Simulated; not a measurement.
What does this script print? It uses an electronic-structure code, Python API.

Contents of `c2h4bclo.xyz`:
```text
9

Cl   -2.21900    1.14970    0.56250
B    -0.54790    0.74520    1.03110
C     0.47780    0.31400   -0.08950
C     0.24020   -0.85420   -0.90810
O     1.02490   -0.97520    0.18990
H    -0.19750    0.89480    2.15220
H     1.34090    0.99490   -0.42240
H     0.76690   -0.95640   -1.86170
H    -0.79790   -1.35910   -0.67110
```

The script, `bde_c2h4bclo.py`:
```python
"""X-H bond energies of C2H4BClO without relaxation."""

import dft

BASIS = "6-31G*"
FUNCTIONAL = "CAM-B3LYP"


def energy_of(molecule, charge=0, unpaired=0):
    calc = (
        molecule.calculation()
        .basis(gaussian=BASIS)  # the orbital basis, by name
        .functional(FUNCTIONAL)
    )
    if charge:
        calc = calc.charge(charge)
    if unpaired:
        calc = calc.spin("collinear", total=unpaired)
    report = calc.run().report
    if report["published_state_doubts"]:
        print("  doubts:", report["published_state_doubts"])
    return report["free_energy_ev"]

def without(molecule, index):
    rest = dft.Crystal.molecule()
    for i, site in enumerate(molecule.cartesian_sites):
        if i != index:
            rest = rest.atom(site.symbol, site.position_ang)
    return rest

system = dft.Crystal.molecule_from_extxyz("c2h4bclo.xyz")

whole = energy_of(system, 0)
hydrogen = energy_of(dft.Crystal.molecule().atom("H", (0, 0, 0)), 0, 1)
print(f"E(molecule) = {whole:.5f} eV, E(H) = {hydrogen:.5f} eV")
for index in [5, 6, 8]:
    radical = energy_of(without(system, index), 0, 1)
    print(f"H{index}: homolysis {96.485332 * (radical + hydrogen - whole):.1f} kJ/mol")
    anion = energy_of(without(system, index), -1)
    print(f"H{index}: loss of a proton {96.485332 * (anion - whole):.1f} kJ/mol")
```

`python bde_c2h4bclo.py` gives:
```text
E(molecule) = -17381.47188 eV, E(H) = -13.51936 eV
H5: homolysis 465.5 kJ/mol
H5: loss of a proton 1797.1 kJ/mol
H6: homolysis 430.9 kJ/mol
H6: loss of a proton 1655.0 kJ/mol
H8: homolysis 440.3 kJ/mol
H8: loss of a proton 1785.8 kJ/mol
```

Notes:
- These settings explore the input space; basis and method may be short of convergence.
- The geometry is a force-field or estimated start, not a minimum of this method, and the basis set is short of its limit. All parts are taken at fixed geometry, without zero-point energy.
- Anions want diffuse functions, which this basis lacks.
- Finished in 32 s on 1 thread of Arm Neoverse V2, with other jobs on the host, peak memory 0.3 GiB.
